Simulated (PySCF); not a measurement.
# One shape, several levels: TiHSCl3 (SMILES [SH][Ti]([Cl])([Cl])[Cl])

Aim: a comparison of 6 runs (HF/STO-3G, HF/def2-SVP, HF/cc-pVDZ, B3LYP/6-31G*, PBE0/def2-SVP, CCSD(T)/def2-SVP) of TiHSCl3. Input form: a Python script.

The results are computed with PySCF 2.14.0.

## 1. Starting point

The species is TiHSCl3 (6 atoms), meant as a singlet with charge 0. As SMILES, `[SH][Ti]([Cl])([Cl])[Cl]`. Geometry: relaxed at PBE0-D4/def2-TZVP.

Bond lengths: S1–Ti2 2.254 Å, Ti2–Cl3 2.162 Å, Ti2–Cl4 2.173 Å, Ti2–Cl5 2.173 Å, S1–H6 1.350 Å. Angles: S1–Ti2–Cl3 104.5°, S1–Ti2–Cl4 109.3°, S1–Ti2–Cl5 109.2°, Cl3–Ti2–Cl4 112.3°, Cl3–Ti2–Cl5 112.4°, Cl4–Ti2–Cl5 109.0°, Ti2–S1–H6 90.3°.

## 2. Energy and gradient at HF/STO-3G (run 1)

job.py reads:

```python
import pyscf.grad
from pyscf import gto, scf

mol = gto.M(
    atom=[
    ('S', (-0.927500, 0.679700, 1.423300)),
    ('Ti', (0.383700, -0.272900, -0.142500)),
    ('Cl', (1.935300, -1.269400, 0.985400)),
    ('Cl', (-0.800200, -1.662300, -1.320800)),
    ('Cl', (1.173700, 1.271500, -1.450400)),
    ('H', (-1.722900, 1.189100, 0.458700)),
],
    max_memory=1860,
    charge=0,
    basis='sto-3g',
    verbose=4,
)

calc0 = scf.RHF(mol)
calc0.conv_tol = 1e-10
calc0.kernel()
if not calc0.converged:
    calc0 = calc0.newton().run(calc0.mo_coeff, calc0.mo_occ)

e_final = calc0.e_tot
print(f'total energy: {e_final:.8f} hartree')
grad = calc0.Gradients().kernel()
dip = calc0.dip_moment()
pop, q = calc0.mulliken_pop()
```

Started as:

```sh
$ OMP_NUM_THREADS=1 python job.py
```

Output:

```text
PySCF version 2.14.0

[... 60 lines left out ...]
converged SCF energy = -2597.69263501992
total energy: -2597.69263502 hartree
[... 12 lines left out ...]
Dipole moment(X, Y, Z, Debye): -1.30110,  0.91173,  0.50128
[... 62 lines left out ...]
charge of    5H =     -0.00528
```

Run time: 5.1 s. Hardware: 1 thread of Intel Xeon at 2.70GHz, shared host; peak memory 0.13 GiB.

## 3. Energy and forces at HF/def2-SVP (run 2)

input.py reads:

```python
import pyscf.grad
from pyscf import gto, scf

molecule = gto.M(
    atom='''
S   -0.927500   0.679700   1.423300
Ti   0.383700  -0.272900  -0.142500
Cl   1.935300  -1.269400   0.985400
Cl  -0.800200  -1.662300  -1.320800
Cl   1.173700   1.271500  -1.450400
H   -1.722900   1.189100   0.458700
''',
    basis='def2-svp',
    spin=0,
    charge=0,
    verbose=4,
    max_memory=1860,
)

hf = scf.RHF(molecule)
hf.conv_tol = 1e-10
hf.kernel()
if not hf.converged:
    hf = hf.newton().run(hf.mo_coeff, hf.mo_occ)

e_tot = hf.e_tot
print('E(%s) = %.9f' % ('HF', e_tot))
grad = hf.Gradients().kernel()
dip = hf.dip_moment()
pop, q = hf.mulliken_pop()
```

Started as:

```sh
$ OMP_NUM_THREADS=1 python input.py
```

Output:

```text
PySCF version 2.14.0

[... 68 lines left out ...]
converged SCF energy = -2624.55357714822
[... 13 lines left out ...]
Dipole moment(X, Y, Z, Debye): -0.96349,  0.66163, -0.05179
[... 115 lines left out ...]
charge of    5H =      0.11167
```

Wall time 23 s (1 thread of Intel Xeon at 2.70GHz, shared host); peak memory 0.25 GiB.

Runs 3 to 4 aren't shown in full; the table further down has their settings and results.

## 4. Energy and gradient at PBE0/def2-SVP (run 5)

input.py reads:

```python
from pyscf import gto, dft

mol = gto.M(
    atom='''
S     -1.752721     1.284447     2.689647
Ti     0.725088    -0.515706    -0.269286
Cl     3.657187    -2.398818     1.862136
Cl    -1.512159    -3.141292    -2.495950
Cl     2.217972     2.402787    -2.740859
H     -3.255809     2.247073     0.866817
''',
    max_memory=1860,
    unit='bohr',
    basis='def2-svp',
    verbose=4,
)

mf = dft.RKS(mol, xc='pbe0')
mf.conv_tol = 1e-10
mf.grids.level = 5
mf.kernel()
if not mf.converged:
    mf = mf.newton().run(mf.mo_coeff, mf.mo_occ)

etot = mf.e_tot
print(f'total energy: {etot:.8f} hartree')
grad = mf.nuc_grad_method().kernel()
mf.analyze()
```

Started as:

```sh
$ OMP_NUM_THREADS=1 python input.py
```

Output:

```text
PySCF version 2.14.0

[... 110 lines left out ...]
MO #8   energy= -16.8167219060562  occ= 2
[... 19 lines left out ...]
MO #28  energy= -1.6152333274251   occ= 2
[... 19 lines left out ...]
MO #48  energy= -0.107736214079578 occ= 0
[... 19 lines left out ...]
MO #68  energy= 0.645782309794609  occ= 0
[... 19 lines left out ...]
MO #88  energy= 0.970930734274135  occ= 0
[... 19 lines left out ...]
MO #108 energy= 2.18577456573646   occ= 0
[... 117 lines left out ...]
Dipole moment(X, Y, Z, Debye): -0.86418,  0.59506, -0.05188
```

Run time: 50 s. Hardware: 1 thread of Intel Xeon at 2.70GHz, shared host; peak memory 1.1 GiB.

## 5. A single-point energy at CCSD(T)/def2-SVP (run 6)

run.py reads:

```python
# [SH][Ti]([Cl])([Cl])[Cl]
from pyscf import gto, scf, cc

mol = gto.Mole()
mol.atom = '''
S     -0.927500     0.679700     1.423300
Ti     0.383700    -0.272900    -0.142500
Cl     1.935300    -1.269400     0.985400
Cl    -0.800200    -1.662300    -1.320800
Cl     1.173700     1.271500    -1.450400
H     -1.722900     1.189100     0.458700
'''
mol.spin = 0
mol.max_memory = 1860
mol.basis = 'def2-svp'
mol.verbose = 4
mol.build()

mf = scf.RHF(mol)
mf.conv_tol = 1e-10
mf.kernel()
if not mf.converged:
    mf = mf.newton().run(mf.mo_coeff, mf.mo_occ)

mycc = cc.CCSD(mf, frozen=25)
mycc.kernel()
e_t = mycc.ccsd_t()
e_tot = mycc.e_tot + e_t
print('Final energy', e_tot)
mf.analyze()
```

Started as:

```sh
$ OMP_NUM_THREADS=1 python run.py
```

Output:

```text
PySCF version 2.14.0

[... 121 lines left out ...]
MO #8   energy= -18.1399861776805  occ= 2
[... 19 lines left out ...]
MO #28  energy= -2.03271400879456  occ= 2
[... 19 lines left out ...]
MO #48  energy= 0.0119183526538236 occ= 0
[... 19 lines left out ...]
MO #68  energy= 0.863606456218338  occ= 0
[... 19 lines left out ...]
MO #88  energy= 1.20043795560963   occ= 0
[... 19 lines left out ...]
MO #108 energy= 2.47048290628239   occ= 0
[... 117 lines left out ...]
Dipole moment(X, Y, Z, Debye): -0.96349,  0.66163, -0.05179
```

It took 77 s on 1 thread of Intel Xeon at 2.70GHz, shared host; peak memory 0.65 GiB.

## 6. The series

| run | level | integration grid | task | energy (Eh) | dipole moment (D) of the reference | HOMO energy (eV) | LUMO energy (eV) | wall time |
| --- | --- | --- | --- | --- | --- | --- | --- | --- |
| 1 | HF/STO-3G | – | gradient | -2597.692635 | 1.67 | -8.73 | 4.70 | 5.1 s |
| 2 | HF/def2-SVP | – | gradient | -2624.553577 | 1.17 | -11.15 | 0.05 | 23 s |
| 3 | HF/cc-pVDZ | – | gradient | -2625.265769 | 1.14 | -11.18 | 0.05 | 74 s |
| 4 | B3LYP/6-31G* (spherical functions) | 5 | gradient | -2629.024466 | 1.07 | -8.16 | -4.00 | 80 s |
| 5 | PBE0/def2-SVP | 5 | gradient | -2627.640268 | 1.05 | -8.27 | -3.68 | 50 s |
| 6 | CCSD(T)/def2-SVP | – | energy | -2625.485982 | 1.17 | -11.15 | 0.05 | 77 s |

## 7. Results

```
                                           quantity           value
                                run 6: total energy  -2625.48598 Eh
        run 6: dipole moment (Hartree–Fock density)          1.17 D
         run 6: HOMO energy (Hartree–Fock orbitals)       -11.15 eV
         run 6: LUMO energy (Hartree–Fock orbitals)         0.05 eV
       run 6: HOMO–LUMO gap (Hartree–Fock orbitals)        11.21 eV
run 6: correlation energy (25 core orbitals frozen)      -932.4 mEh
                              run 6: (T) correction      -49.04 mEh
                               run 6: T1 diagnostic           0.023
```

What this shows: Over runs 1, 2, 3, 4, 5 the dipole moment (its size) runs from 1.05 D (PBE0/def2-SVP) to 1.67 D (HF/STO-3G). The two ends differ in method and basis. Over runs 1, 2, 3, 4, 5 the HOMO–LUMO gap runs from 4.16 eV (B3LYP/6-31G*) to 13.42 eV (HF/STO-3G). Totals of different functionals can't be ranked against each other. In run 1 the basis is minimal, so the values are rough. All runs together took 5.2 min, the longest 80 s.
